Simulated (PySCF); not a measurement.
# IrF6 (-2): ligand-field states, part 2 of 2

PySCF 2.14.0. Atoms count from 0. The steps go on from the part before.

## 6. Ligand-field states: state-averaged CASSCF (bond length × 1.02) in water

Job settings and geometry (Å):

```
{"job": {"kind": "lf", "basis": {"metal": "x2c-TZVPall", "ligand": "x2c-SVPall"}, "nevpt": true, "solvent": "water", "reuse": true}, "charge": -2, "metal": "Ir", "open_shell": "d5"}
Ir     0.000000     0.000000     0.000000
F      0.000000     0.000000     1.963500
F      0.000000     0.000000    -1.963500
F      1.963500     0.000000     0.000000
F     -1.963500     0.000000     0.000000
F      0.000000     1.963500     0.000000
F     -0.000000    -1.963500     0.000000
```

Method: state-averaged CASSCF of the metal d shell, SC-NEVPT2 on the averaged canonical orbitals, state-interaction spin-orbit coupling.

Log:

```text
basis functions 165, electrons 133, active (5e, 5o)
start from the orbitals of the previous structure
stage 1: DIIS on the effective Fock matrix, level shift 0.30
cycle   1  E = -18422.3578565479  dE = -1.842e+04  max|g| = 2.911e+01
cycle   2  E = -18423.3289512525  dE = -9.711e-01  max|g| = 2.699e-01
cycle   3  E = -18423.3595703545  dE = -3.062e-02  max|g| = 4.633e-02
cycle   4  E = -18423.3619840697  dE = -2.414e-03  max|g| = 2.898e-02
cycle   5  E = -18423.3627077217  dE = -7.237e-04  max|g| = 1.093e-02
cycle   6  E = -18423.3628396003  dE = -1.319e-04  max|g| = 5.854e-03
cycle   7  E = -18423.3628705219  dE = -3.092e-05  max|g| = 3.626e-03
cycle   8  E = -18423.3628799698  dE = -9.448e-06  max|g| = 1.792e-03
cycle   9  E = -18423.3628834515  dE = -3.482e-06  max|g| = 8.524e-04
cycle  10  E = -18423.3628839106  dE = -4.590e-07  max|g| = 3.977e-04
cycle  11  E = -18423.3628839911  dE = -8.054e-08  max|g| = 1.839e-04
cycle  12  E = -18423.3628840093  dE = -1.816e-08  max|g| = 8.258e-05
cycle  13  E = -18423.3628840137  dE = -4.406e-09  max|g| = 3.628e-05
cycle  14  E = -18423.3628840145  dE = -8.695e-10  max|g| = 1.586e-05
cycle  15  E = -18423.3628840148  dE = -2.401e-10  max|g| = 6.735e-06
converged average energy = -18423.3628840148

 mult deg   label        CASSCF/cm-1   NEVPT2/cm-1
   2   3   2T2g                0.0           0.0
   4   3   4T1g            17110.8       21587.7
   4   3   4T2g            23010.0       26088.7
   2   3   2T1g            26910.1       30522.6
   2   1   2A2g            27377.1       31186.5
   2   3   2T2g            29581.5       33043.5
   2   2   2Eg             31378.1       34454.9
   6   1   6A1g            24317.1       35316.1
   2   3   2T1g            36705.0       38548.8
   2   3   2T2g            37921.1       38751.3
   2   1   2A1g            41487.2       42054.0
   2   2   2Eg             47377.1       49446.9
   4   1   4A1g            44535.3       52773.6
   4   2   4Eg             45819.6       53779.0
   4   3   4T2g            48264.4       56051.6
   4   2   4Eg             50467.4       56799.5
   2   1   2A1g            54534.4       61648.4
   2   3   2T2g            56905.6       63447.1
   4   1   4A2g            60294.3       63531.5
   4   3   4T1g            58301.2       64460.6
   2   2   2Eg             59157.8       64769.3
   2   3   2T2g            61647.6       67132.3
   2   3   2T1g            61917.4       67328.6
   2   1   2A2g            63820.3       68244.7
   2   3   2T1g            64135.6       68357.4
   2   1   2A1g            66345.1       69834.5
   2   2   2Eg             66988.6       70244.7
   2   3   2T1g            70326.6       74790.0
   2   3   2T2g            73701.4       76782.3
   2   2   2Eg             76329.6       77468.3
   2   3   2T1g            86164.8       87900.6
   4   3   4T1g            80514.9       90119.8
   2   3   2T2g            89423.0       90935.0
   4   3   4T2g            86681.5       94757.4
   2   3   2T1g            91069.5       97481.0
   2   1   2A2g            90547.3       99313.3
   2   3   2T2g            96503.5      100896.3
   2   2   2Eg             95809.7      102872.4
   2   3   2T2g           100703.9      106474.3
   2   3   2T1g           105698.1      108764.7
   2   1   2A1g           106125.2      110455.8
   2   2   2Eg            119522.2      120623.0
   2   3   2T2g           129895.4      137321.3

spin-orbit levels / cm-1
      0.00  x2  2T2g 0.90 4T1g 0.07
   7723.59  x4  2T2g 0.92 4T1g 0.05
  24015.81  x4  4T1g 0.67 4T2g 0.15 6A1g 0.07
  26674.28  x2  4T1g 0.76 6A1g 0.11 2T2g 0.06
  27881.76  x4  4T1g 0.80 4T2g 0.13
  29107.54  x2  4T1g 0.84 4T2g 0.12
  32071.41  x2  4T2g 0.81 4T1g 0.12
  32464.11  x4  4T2g 0.56 4T1g 0.18 2T1g 0.13
  32571.86  x2  4T2g 0.69 2A2g 0.15 2T2g 0.05
  32609.08  x4  4T2g 0.73 2T2g 0.13 4T1g 0.07
  34930.80  x4  2T1g 0.64 4T2g 0.20 2Eg 0.08
  37184.49  x2  2T2g 0.47 2A2g 0.41 2T2g 0.05
  38159.64  x2  2T1g 0.76 2T1g 0.14 2A1g 0.04
  40546.28  x2  2T2g 0.37 2A2g 0.34 4T2g 0.22
  40892.52  x4  2T2g 0.52 2T2g 0.21 4T2g 0.07
  41976.60  x4  2Eg 0.61 2T2g 0.17 6A1g 0.08
  42999.47  x4  2T1g 0.25 2T2g 0.22 2T2g 0.20
  43855.34  x2  6A1g 0.83 4T1g 0.11 4T1g 0.03
  44042.52  x4  6A1g 0.73 4T1g 0.13 2Eg 0.06
  45940.75  x2  2T1g 0.69 2T1g 0.17 2A1g 0.06
```

Wall time 14 s (1 thread of Arm Neoverse V2, shared host); peak memory 0.49 GiB.

Warnings kept with the result: strongly covalent, metal-shell active space is small for this complex.

Key values:

```tsv
quantity	value
spin-orbit constant ζ	4086 cm⁻¹
```

Powder susceptibility:

```tsv
T (K)	χT (cm³ K/mol)	μ(eff)
2	0.390	1.77
20	0.393	1.77
100	0.406	1.80
300	0.439	1.87
```

## 7. Ligand-field states: state-averaged CASSCF (bond length × 1.05) in water

Job settings and geometry (Å):

```
{"job": {"kind": "lf", "basis": {"metal": "x2c-TZVPall", "ligand": "x2c-SVPall"}, "nevpt": true, "solvent": "water", "reuse": true}, "charge": -2, "metal": "Ir", "open_shell": "d5"}
Ir     0.000000     0.000000     0.000000
F      0.000000     0.000000     2.021300
F      0.000000     0.000000    -2.021300
F      2.021300     0.000000     0.000000
F     -2.021300     0.000000     0.000000
F      0.000000     2.021300     0.000000
F     -0.000000    -2.021300     0.000000
```

With the program's defaults for keys left out, this is: state-averaged CASSCF of the metal d shell, SC-NEVPT2 on the averaged canonical orbitals, state-interaction spin-orbit coupling.

Log:

```text
basis functions 165, electrons 133, active (5e, 5o)
start from the orbitals of the previous structure
stage 1: DIIS on the effective Fock matrix, level shift 0.30
cycle   1  E = -18422.9604780519  dE = -1.842e+04  max|g| = 1.877e+01
cycle   2  E = -18423.3605650630  dE = -4.001e-01  max|g| = 1.582e-01
cycle   3  E = -18423.3735029876  dE = -1.294e-02  max|g| = 2.837e-02
cycle   4  E = -18423.3745398176  dE = -1.037e-03  max|g| = 1.980e-02
cycle   5  E = -18423.3749445258  dE = -4.047e-04  max|g| = 8.265e-03
cycle   6  E = -18423.3750160021  dE = -7.148e-05  max|g| = 4.461e-03
cycle   7  E = -18423.3750342729  dE = -1.827e-05  max|g| = 2.710e-03
cycle   8  E = -18423.3750389993  dE = -4.726e-06  max|g| = 1.478e-03
cycle   9  E = -18423.3750412408  dE = -2.241e-06  max|g| = 7.085e-04
cycle  10  E = -18423.3750416256  dE = -3.848e-07  max|g| = 3.179e-04
cycle  11  E = -18423.3750416775  dE = -5.193e-08  max|g| = 1.517e-04
cycle  12  E = -18423.3750416903  dE = -1.282e-08  max|g| = 6.858e-05
cycle  13  E = -18423.3750416932  dE = -2.845e-09  max|g| = 3.058e-05
cycle  14  E = -18423.3750416939  dE = -7.494e-10  max|g| = 1.338e-05
cycle  15  E = -18423.3750416941  dE = -1.601e-10  max|g| = 5.866e-06
converged average energy = -18423.3750416941

 mult deg   label        CASSCF/cm-1   NEVPT2/cm-1
   2   3   2T2g                0.0           0.0
   4   3   4T1g            13405.3       18339.5
   4   3   4T2g            19214.8       22858.7
   2   3   2T1g            23229.0       27298.8
   2   1   2A2g            23791.8       28100.7
   6   1   6A1g            16932.5       28798.8
   2   3   2T2g            25925.1       29909.4
   2   2   2Eg             27756.0       31375.1
   2   3   2T1g            32885.1       35386.3
   2   3   2T2g            34180.2       35601.8
   2   1   2A1g            37642.5       39030.3
   2   2   2Eg             42658.8       46255.0
   4   1   4A1g            37194.9       46262.7
   4   2   4Eg             38510.3       47293.9
   4   3   4T2g            41080.6       49757.0
   4   2   4Eg             43145.2       50400.6
   2   1   2A1g            47285.4       55111.2
   4   1   4A2g            52741.1       56903.7
   2   3   2T2g            49689.1       57075.1
   4   3   4T1g            51144.9       58282.6
   2   2   2Eg             52245.8       58378.0
   2   3   2T2g            54477.5       60826.3
   2   3   2T1g            54715.0       60969.8
   2   1   2A2g            56541.2       61878.7
   2   3   2T1g            56837.7       62005.1
   2   1   2A1g            59138.7       63446.1
   2   2   2Eg             60111.2       64085.8
   2   3   2T1g            63124.5       68579.9
   2   3   2T2g            66290.4       70586.0
   2   2   2Eg             69176.2       71152.3
   4   3   4T1g            69851.7       80539.2
   2   3   2T1g            77363.8       83370.9
   2   3   2T2g            80862.5       85126.5
   4   3   4T2g            75933.9       85207.0
   2   3   2T1g            81454.4       86156.1
   2   1   2A2g            79948.2       89837.4
   2   3   2T2g            87001.1       91119.7
   2   2   2Eg             85354.4       93410.2
   2   3   2T2g            89896.1       96825.7
   2   3   2T1g            95769.2       99401.4
   2   1   2A1g            95506.4      101080.5
   2   2   2Eg            109327.5      111449.8
   2   3   2T2g           116508.2      124511.8

spin-orbit levels / cm-1
      0.00  x2  2T2g 0.87 4T1g 0.08
   7851.55  x4  2T2g 0.90 4T1g 0.06
  20866.74  x4  4T1g 0.64 4T2g 0.14 6A1g 0.10
  23521.42  x2  4T1g 0.70 6A1g 0.15 2T2g 0.07
  24923.56  x4  4T1g 0.78 4T2g 0.13
  26161.03  x2  4T1g 0.84 4T2g 0.12
  29173.86  x2  4T2g 0.80 4T1g 0.12
  29465.05  x4  4T2g 0.54 4T1g 0.13 2T1g 0.13
  29569.08  x2  4T2g 0.69 2A2g 0.15 2T2g 0.05
  29661.70  x4  4T2g 0.72 4T1g 0.10 2T2g 0.09
  31974.59  x4  2T1g 0.62 4T2g 0.21 2Eg 0.07
  34267.81  x2  2T2g 0.48 2A2g 0.39 2T2g 0.05
  35157.27  x2  2T1g 0.75 2T1g 0.14 2A1g 0.04
  37330.77  x4  6A1g 0.51 2T2g 0.22 2Eg 0.11
  37454.58  x2  2A2g 0.28 6A1g 0.26 2T2g 0.22
  38341.12  x2  6A1g 0.53 4T1g 0.14 2T2g 0.13
  38354.55  x4  2T2g 0.27 2T2g 0.24 6A1g 0.19
  39580.11  x4  2Eg 0.41 2T2g 0.12 6A1g 0.11
  40107.17  x4  2Eg 0.23 2T1g 0.22 2T2g 0.17
  43006.03  x2  2T1g 0.66 2T1g 0.17 2A1g 0.06
```

Run time: 14 s. Hardware: 1 thread of Arm Neoverse V2, shared host; peak memory 0.46 GiB.

Warnings kept with the result: strongly covalent, metal-shell active space is small for this complex.

From this job:

```tsv
quantity	value
spin-orbit constant ζ	4070 cm⁻¹
```

Powder susceptibility:

```tsv
T (K)	χT (cm³ K/mol)	μ(eff)
2	0.401	1.79
20	0.404	1.80
100	0.418	1.83
300	0.452	1.90
```

## 8. Ligand-field states: state-averaged CASSCF (bond length × 1.09) in water

Job settings and geometry (Å):

```
{"job": {"kind": "lf", "basis": {"metal": "x2c-TZVPall", "ligand": "x2c-SVPall"}, "nevpt": true, "solvent": "water", "reuse": true}, "charge": -2, "metal": "Ir", "open_shell": "d5"}
Ir     0.000000     0.000000     0.000000
F      0.000000     0.000000     2.098300
F      0.000000     0.000000    -2.098300
F      2.098300     0.000000     0.000000
F     -2.098300     0.000000     0.000000
F      0.000000     2.098300     0.000000
F     -0.000000    -2.098300     0.000000
```

With the program's defaults for keys left out, this is: state-averaged CASSCF of the metal d shell, SC-NEVPT2 on the averaged canonical orbitals, state-interaction spin-orbit coupling.

Log:

```text
basis functions 165, electrons 133, active (5e, 5o)
start from the orbitals of the previous structure
stage 1: DIIS on the effective Fock matrix, level shift 0.30
cycle   1  E = -18422.8352011223  dE = -1.842e+04  max|g| = 2.049e+01
cycle   2  E = -18423.3439560953  dE = -5.088e-01  max|g| = 1.579e-01
cycle   3  E = -18423.3610014948  dE = -1.705e-02  max|g| = 3.138e-02
cycle   4  E = -18423.3624036681  dE = -1.402e-03  max|g| = 2.343e-02
cycle   5  E = -18423.3631200524  dE = -7.164e-04  max|g| = 1.230e-02
cycle   6  E = -18423.3632524892  dE = -1.324e-04  max|g| = 5.885e-03
cycle   7  E = -18423.3632937229  dE = -4.123e-05  max|g| = 3.758e-03
cycle   8  E = -18423.3633032663  dE = -9.543e-06  max|g| = 2.320e-03
cycle   9  E = -18423.3633067735  dE = -3.507e-06  max|g| = 1.206e-03
cycle  10  E = -18423.3633080192  dE = -1.246e-06  max|g| = 5.635e-04
cycle  11  E = -18423.3633082303  dE = -2.111e-07  max|g| = 2.568e-04
cycle  12  E = -18423.3633082673  dE = -3.702e-08  max|g| = 1.162e-04
cycle  13  E = -18423.3633082748  dE = -7.465e-09  max|g| = 5.347e-05
cycle  14  E = -18423.3633082768  dE = -2.041e-09  max|g| = 2.448e-05
cycle  15  E = -18423.3633082774  dE = -5.821e-10  max|g| = 1.148e-05
cycle  16  E = -18423.3633082776  dE = -2.292e-10  max|g| = 6.698e-06
converged average energy = -18423.3633082776

 mult deg   label        CASSCF/cm-1   NEVPT2/cm-1
   2   3   2T2g                0.0           0.0
   4   3   4T1g             9322.0       15030.3
   4   3   4T2g            14996.3       19555.7
   6   1   6A1g             8881.2       22186.1
   2   3   2T1g            19140.5       23982.6
   2   1   2A2g            19850.0       24990.6
   2   3   2T2g            21882.0       26732.2
   2   2   2Eg             23755.9       28269.0
   2   3   2T1g            28615.2       32153.3
   2   3   2T2g            29975.1       32357.1
   2   1   2A1g            33249.8       36099.3
   4   1   4A1g            29125.0       39567.2
   4   2   4Eg             30493.8       40621.9
   2   2   2Eg             37029.5       42894.7
   4   3   4T2g            33255.2       43368.8
   4   2   4Eg             35119.8       43871.2
   2   1   2A1g            39372.4       48201.7
   4   1   4A2g            44371.1       49949.1
   2   3   2T2g            41794.4       50541.4
   2   2   2Eg             44758.6       51840.0
   4   3   4T1g            43305.9       52053.6
   2   3   2T2g            46624.5       54364.0
   2   3   2T1g            46826.8       54448.0
   2   1   2A2g            48538.5       55329.7
   2   3   2T1g            48816.0       55465.5
   2   1   2A1g            51233.5       56836.6
   2   2   2Eg             52671.2       57881.2
   2   3   2T1g            55189.6       62242.2
   2   3   2T2g            58040.3       64284.6
   2   2   2Eg             61410.4       64612.0
   4   3   4T1g            58339.4       70724.4
   4   3   4T2g            64270.2       75404.1
   2   3   2T1g            71892.5       76189.7
   2   3   2T1g            66643.2       76914.5
   2   3   2T2g            70983.1       78300.7
   2   1   2A2g            68480.7       80149.3
   2   3   2T2g            76873.2       82799.1
   2   2   2Eg             74076.7       83686.3
   2   3   2T2g            78306.0       85967.9
   2   3   2T1g            85201.1       89767.7
   2   1   2A1g            83976.9       91423.2
   2   2   2Eg             98331.7      102006.2
   2   3   2T2g           102371.4      111201.7

spin-orbit levels / cm-1
      0.00  x2  2T2g 0.84 4T1g 0.10
   7971.70  x4  2T2g 0.86 4T1g 0.09
  17660.94  x4  4T1g 0.59 6A1g 0.14 4T2g 0.13
  20240.69  x2  4T1g 0.61 6A1g 0.22 2T2g 0.09
  21967.22  x4  4T1g 0.76 4T2g 0.14
  23224.72  x2  4T1g 0.84 4T2g 0.12
  26286.60  x2  4T2g 0.80 4T1g 0.12
  26376.86  x4  4T2g 0.53 2T1g 0.12 2T2g 0.12
  26521.43  x2  4T2g 0.69 2A2g 0.14 4T2g 0.04
  26721.56  x4  4T2g 0.70 4T1g 0.12 2T2g 0.06
  28997.36  x4  2T1g 0.60 4T2g 0.22 2Eg 0.06
  31252.19  x2  2T2g 0.47 2A2g 0.30 6A1g 0.09
  32106.18  x2  2T1g 0.74 2T1g 0.14 2A1g 0.03
  32122.01  x4  6A1g 0.69 4T1g 0.15 2Eg 0.06
  32524.23  x2  6A1g 0.61 4T1g 0.18 2A2g 0.10
  34957.42  x2  2A2g 0.33 2T2g 0.32 4T2g 0.22
  35103.09  x4  2T2g 0.38 2T2g 0.32 2T1g 0.09
  36544.12  x4  2Eg 0.47 2T2g 0.14 2T2g 0.08
  37166.28  x4  2Eg 0.27 2T1g 0.19 2T2g 0.19
  39990.44  x2  2T1g 0.61 2T1g 0.18 2A1g 0.08
```

Wall time 14 s (1 thread of Arm Neoverse V2, shared host); peak memory 0.48 GiB.

Warnings kept with the result: strongly covalent, metal-shell active space is small for this complex.

From this job:

```tsv
quantity	value
spin-orbit constant ζ	4048 cm⁻¹
```

Powder susceptibility:

```tsv
T (K)	χT (cm³ K/mol)	μ(eff)
2	0.415	1.82
20	0.418	1.83
100	0.433	1.86
300	0.469	1.94
```

## 9. Ligand field across the series

From the NEVPT2 states (cm⁻¹; the spread is that of the fitted one-electron ligand-field levels):

```tsv
step	setting	ground state	next state	orbital spread	Racah B	ζ	μ(eff), 300 K
2	as given	2T2g	4T1g at 24166	35364	672	4096	1.86
3	bond length × 0.92	2T2g	4T1g at 38407	49815	604	4130	1.78
4	bond length × 0.95	2T2g	4T1g at 32288	43710	630	4121	1.81
5	bond length × 0.98	2T2g	4T1g at 27109	38437	654	4107	1.84
6	bond length × 1.02	2T2g	4T1g at 21588	32614	689	4086	1.87
7	bond length × 1.05	2T2g	4T1g at 18340	29142	701	4070	1.90
8	bond length × 1.09	2T2g	4T1g at 15030	25615	696	4048	1.94
```

## 10. Outcome

This closing draws on all 2 parts.

| quantity | value |
| --- | --- |
| spin-orbit constant ζ (step 2, state-averaged CASSCF in water) | 4096 cm⁻¹ |
| ground multiplicity, μ(eff) at 300 K (step 2, 6 donors at 1.93 Å) | 2, 1.86 μB |
| ground multiplicity, μ(eff) at 300 K (step 3, 6 donors at 1.77 Å) | 2, 1.78 μB |
| ground multiplicity, μ(eff) at 300 K (step 4, 6 donors at 1.83 Å) | 2, 1.81 μB |
| ground multiplicity, μ(eff) at 300 K (step 5, 6 donors at 1.89 Å) | 2, 1.84 μB |
| ground multiplicity, μ(eff) at 300 K (step 6, 6 donors at 1.96 Å) | 2, 1.87 μB |
| ground multiplicity, μ(eff) at 300 K (step 7, 6 donors at 2.02 Å) | 2, 1.90 μB |
| ground multiplicity, μ(eff) at 300 K (step 8, 6 donors at 2.10 Å) | 2, 1.94 μB |

The spread of the ligand-field levels runs from 25615 cm⁻¹ (bond length × 1.09) to 49815 cm⁻¹ (bond length × 0.92); μ(eff) at 300 K: 1.78 to 1.94 μB. The bonding is strongly covalent, and an active space of the metal's shell alone is small for it, so these values are rough.
